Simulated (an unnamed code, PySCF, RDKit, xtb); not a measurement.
# Isomers of C2H10AlClOSi, a sample narrowed down, part 4 of 4

Which of a sample of isomers of C2H10AlClOSi is the most stable in the gas at 298.15 K, and what are its properties? The sample is small against all isomers, and the most stable one of this formula need not be in it.

xtb, the unnamed code and PySCF; isolated molecules. Earlier steps stand in the parts before.

## 15. NMR shieldings (GIAO PBE0/pcSseg-1)

An in-house driver calls PySCF's response routines at GIAO PBE0/pcSseg-1; it has no typed input.

Standard output:

```text
coarse grid: 14336 points
cycle   1  E = -1148.9390734462  dE =  9.859e-02  |g| = 7.273e-01  |ddm| = 3.371e+00
cycle   2  E = -1148.8809015236  dE =  5.817e-02  |g| = 9.233e-01  |ddm| = 1.203e+00
cycle   3  E = -1149.0502044346  dE = -1.693e-01  |g| = 1.066e-01  |ddm| = 6.827e-01
cycle   4  E = -1149.0523813049  dE = -2.177e-03  |g| = 3.234e-02  |ddm| = 1.126e-01
cycle   5  E = -1149.0525937270  dE = -2.124e-04  |g| = 6.128e-03  |ddm| = 2.762e-02
cycle   6  E = -1149.0526025493  dE = -8.822e-06  |g| = 2.328e-03  |ddm| = 8.428e-03
final grid: 122912 points
cycle   7  E = -1149.0941492084  dE = -2.678e-05  |g| = 1.034e-02  |ddm| = 1.982e-02
cycle   8  E = -1149.0941316645  dE =  1.754e-05  |g| = 1.384e-02  |ddm| = 1.601e-02
cycle   9  E = -1149.0941719411  dE = -4.028e-05  |g| = 1.084e-03  |ddm| = 9.252e-03
cycle  10  E = -1149.0941721456  dE = -2.045e-07  |g| = 2.660e-04  |ddm| = 9.173e-04
cycle  11  E = -1149.0941721604  dE = -1.479e-08  |g| = 4.246e-05  |ddm| = 2.238e-04
cycle  12  E = -1149.0941721607  dE = -3.388e-10  |g| = 1.112e-05  |ddm| = 5.138e-05
converged SCF energy = -1149.0941721607

GIAO shielding tensors (ppm)
atom      isotropic    diamagn.    paramagn.     s11        s22        s33       span
  0 C      186.189     255.649     -69.460    175.337    186.683    196.547     21.210
  1 C      191.477     253.671     -62.193    189.945    190.781    193.706      3.761
  2 Al     404.135     796.712    -392.577    358.850    370.170    483.384    124.534
  3 Cl     944.851    1150.970    -206.119    866.130    977.437    990.985    124.856
  4 O      292.385     401.094    -108.709    259.997    290.211    326.949     66.952
  5 Si     344.107     879.837    -535.729    276.162    354.204    401.956    125.794
  6 H       29.372      30.534      -1.162     23.807     28.713     35.597     11.791
  7 H       30.492      31.768      -1.276     26.110     28.939     36.426     10.317
  8 H       31.056      24.974       6.083     26.800     26.859     39.510     12.710
  9 H       25.881      28.523      -2.641     22.436     24.713     30.495      8.059
 10 H       26.297      28.825      -2.527     22.507     24.645     31.740      9.233
 11 H       29.115      35.082      -5.967     19.629     24.419     43.298     23.669
 12 H       27.046      30.969      -3.923     23.795     24.383     32.961      9.166
 13 H       31.699      29.175       2.524     27.264     28.507     39.326     12.062
 14 H       31.863      32.550      -0.687     27.563     28.973     39.054     11.491
 15 H       31.876      31.608       0.268     27.147     31.052     37.429     10.282
```

Isotropic shieldings, averaged over atoms that the bond graph makes equivalent (absolute, not shifts):

| atoms | shielding (ppm) |
| --- | --- |
| C1 | 186.2 |
| C2 | 191.5 |
| Al3 | 404.1 |
| Cl4 | 944.9 |
| O5 | 292.4 |
| Si6 | 344.1 |
| H7, H8, H9 | 30.31 |
| H10, H11 | 26.09 |
| H12 | 29.12 |
| H13 | 27.05 |
| H14, H15, H16 | 31.81 |

## 16. The cation at the same geometry (PBE0/def2-SVPD)

Contents of input.yaml:

```yaml
crystal:
  periodic: [false, false, false]
  atoms:
    - {symbol: C, position_ang: [2.417054, -0.770386, -2.803091]}
    - {symbol: C, position_ang: [1.784908, 1.999177, -0.073613]}
    - {symbol: Al, position_ang: [1.334843, 0.244405, 0.661429]}
    - {symbol: Cl, position_ang: [3.012691, -1.130754, 0.754182]}
    - {symbol: O, position_ang: [0.357825, -0.707755, -0.764522]}
    - {symbol: Si, position_ang: [1.020217, -1.707384, -2.029864]}
    - {symbol: H, position_ang: [3.238251, -0.655284, -2.080682]}
    - {symbol: H, position_ang: [2.085624, 0.223727, -3.137978]}
    - {symbol: H, position_ang: [2.791339, -1.325995, -3.677428]}
    - {symbol: H, position_ang: [1.397109, -3.020358, -1.447943]}
    - {symbol: H, position_ang: [-0.139555, -1.890271, -2.951396]}
    - {symbol: H, position_ang: [-0.539768, -0.925410, -0.479193]}
    - {symbol: H, position_ang: [0.241139, 0.052783, 1.809904]}
    - {symbol: H, position_ang: [2.333428, 2.603824, 0.668593]}
    - {symbol: H, position_ang: [0.886975, 2.575545, -0.354404]}
    - {symbol: H, position_ang: [2.430964, 1.928069, -0.964339]}
basis:
  gaussian:
    orbitals: def2-SVPD
total_charge: 1
magnetization:
  spin_polarized: true
  initial_magnetization: 1
hamiltonian:
  xc: pbe0
```

On the command line:

```console
dft run input.yaml --threads 2 --pin off --max-ram 6090MiB --events-out events.jsonl --progress --plain --runs-dir runs
```

Standard output, shortened:

```text
Warning: RAYON_NUM_THREADS=2 ignored (pool sized by the plan → 2); use --threads N
Functional definition: PBE0
  name "PBE0"
[...]
1939 factors; their error is unknown
[...]
mean field -31249.55095846 eV, -1148.3998160169 hartree, gradient 1.7e-5 eV, S^2 0.760190; 2 other end points of the search recorded, 0 dependent functions left out
reference -31249.55100737 eV, -1148.3998178145 hartree; 37, 36 occupied and 181, 182 virtual orbitals, 1939 factors
Total energy: -31249.55100737 eV, -1148.3998178145 hartree
```

Run time: 15 s. Hardware: 2 threads of Intel Xeon 6975P-C (Granite Rapids), shared host; peak memory 1.1 GiB.

Difference from the parent: 9.37 eV.

## 17. The anion at the same geometry (PBE0/def2-SVPD)

Edit input.yaml of step 16 so:

```diff
@@ -22,3 +22,2 @@
     orbitals: def2-SVPD
-total_charge: 1
 magnetization:
@@ -26,3 +25,6 @@
   initial_magnetization: 1
+scf:
+  lower_state_search: off
 hamiltonian:
   xc: pbe0
+total_charge: -1
```

On the command line:

```console
dft run input.yaml --threads 2 --pin off --max-ram 6090MiB --events-out events.jsonl --progress --plain --runs-dir runs
```

Standard output, shortened:

```text
Warning: RAYON_NUM_THREADS=2 ignored (pool sized by the plan → 2); use --threads N
Functional definition: PBE0
  name "PBE0"
[...]
1939 factors; their error is unknown
[...]
mean field -31258.34042651 eV, -1148.7228230102 hartree, gradient 5.1e-6 eV, S^2 0.751189; 0 other end points of the search recorded, 0 dependent functions left out
reference -31258.34048334 eV, -1148.7228250987 hartree; 38, 37 occupied and 180, 181 virtual orbitals, 1939 factors
Total energy: -31258.34048334 eV, -1148.7228250987 hartree
Checks for a lower state left out: stability, starts, cluster_reference, orbital_swaps, neighbouring_geometries, increment
```

Run time: 8.1 s. Hardware: 2 threads of Intel Xeon 6975P-C (Granite Rapids), shared host; peak memory 0.93 GiB.

Parent less the species with the added electron: -0.58 eV. In this basis the extra electron isn't bound at this geometry, so the number hangs on the basis; a diffuse state bound by the dipole can't be described by it.

## 18. The triplet at the same geometry (PBE0/def2-SVPD)

Edit input.yaml of step 17 so:

```diff
@@ -1 +1,4 @@
+basis:
+  gaussian:
+    orbitals: def2-SVPD
 crystal:
@@ -19,12 +22,6 @@
     - {symbol: H, position_ang: [2.430964, 1.928069, -0.964339]}
-basis:
-  gaussian:
-    orbitals: def2-SVPD
 magnetization:
   spin_polarized: true
-  initial_magnetization: 1
-scf:
-  lower_state_search: off
+  initial_magnetization: 2
 hamiltonian:
-  xc: pbe0
-total_charge: -1
+  xc: {name: PBE0}
```

On the command line:

```console
dft run input.yaml --threads 2 --pin off --max-ram 6090MiB --events-out events.jsonl --progress --plain --runs-dir runs
```

Standard output, shortened:

```text
Warning: RAYON_NUM_THREADS=2 ignored (pool sized by the plan → 2); use --threads N
Functional definition: PBE0
  name "PBE0"
[...]
1939 factors; their error is unknown
[...]
mean field -31252.96238490 eV, -1148.5251836262 hartree, gradient 3.1e-5 eV, S^2 2.008390; 7 other end points of the search recorded, 0 dependent functions left out
reference -31252.96243911 eV, -1148.5251856185 hartree; 38, 36 occupied and 180, 182 virtual orbitals, 1939 factors
Total energy: -31252.96243911 eV, -1148.5251856185 hartree
```

Wall time 20 s (2 threads of Intel Xeon 6975P-C (Granite Rapids), shared host); peak memory 1.1 GiB.

It lies 5.96 eV above the singlet.

## 19. Outcome

The summary covers parts 1 to 4.

```
                                           quantity                                                                                                                   value
                             lowest structure found                                                                                 C[SiH2][OH+][Al@H-]([CH3])[Cl], singlet
                                      next finalist                                                       C[SiH2][OH+][Al@H-]([CH3])[Cl], singlet, 0.3 kcal/mol higher in G
          share at equilibrium, among the finalists                                                                                                                  58.9 %
                                             funnel  78 starts, 74 minima at GFN2-xTB from these starts (76 with those found later), 13 screening runs, 4 relaxed, 4 ranked
                     dipole moment (PBE0/def2-SVPD)                                                                                                                  4.88 D
                       HOMO energy (PBE0/def2-SVPD)                                                                                                                -7.43 eV
                       LUMO energy (PBE0/def2-SVPD)                                                                                                                -0.73 eV
                     HOMO–LUMO gap (PBE0/def2-SVPD)                                                                                                                 6.70 eV
         lowest excitation (TD-CAM-B3LYP/def2-SVPD)                                                                                                     6.29 eV (f = 0.010)
       strongest of the states computed, same level                                                                                                     7.13 eV (f = 0.078)
lowest triplet excitation, same level, Tamm-Dancoff                                                                                                                 6.09 eV
                         vertical ionisation energy                                                                                                                 9.37 eV
                         vertical electron affinity                                                                      -0.58 eV (unbound: the value depends on the basis)
                      vertical triplet less singlet                                                                                                                +5.96 eV
```

What this shows: `C[SiH2][OH+][Al@H-]([CH3])[Cl]` comes out lowest. The next finalist is drawn with the same bonds. At 0.3 kcal/mol the two aren't resolved. HF/STO-3G, r2SCAN-D4/def2-SVP, PBE0-D4/def2-SVP, HF/def2-SVP and MP2/def2-SVP already put its bonding pattern lowest among the structures in one piece; GFN2-xTB favours the singlet C[CH2][AlH-]([Cl])[OH+][SiH3] (c469b, not a finalist). 2 minima inside the window were never screened. A loose complex, c248b, lay +5.8 kcal/mol from the best structure in one piece at the screening level; it was neither relaxed nor ranked, and may be the true minimum. Lowest found is not proven lowest: the search is finite, and each finalist counts with one conformer.
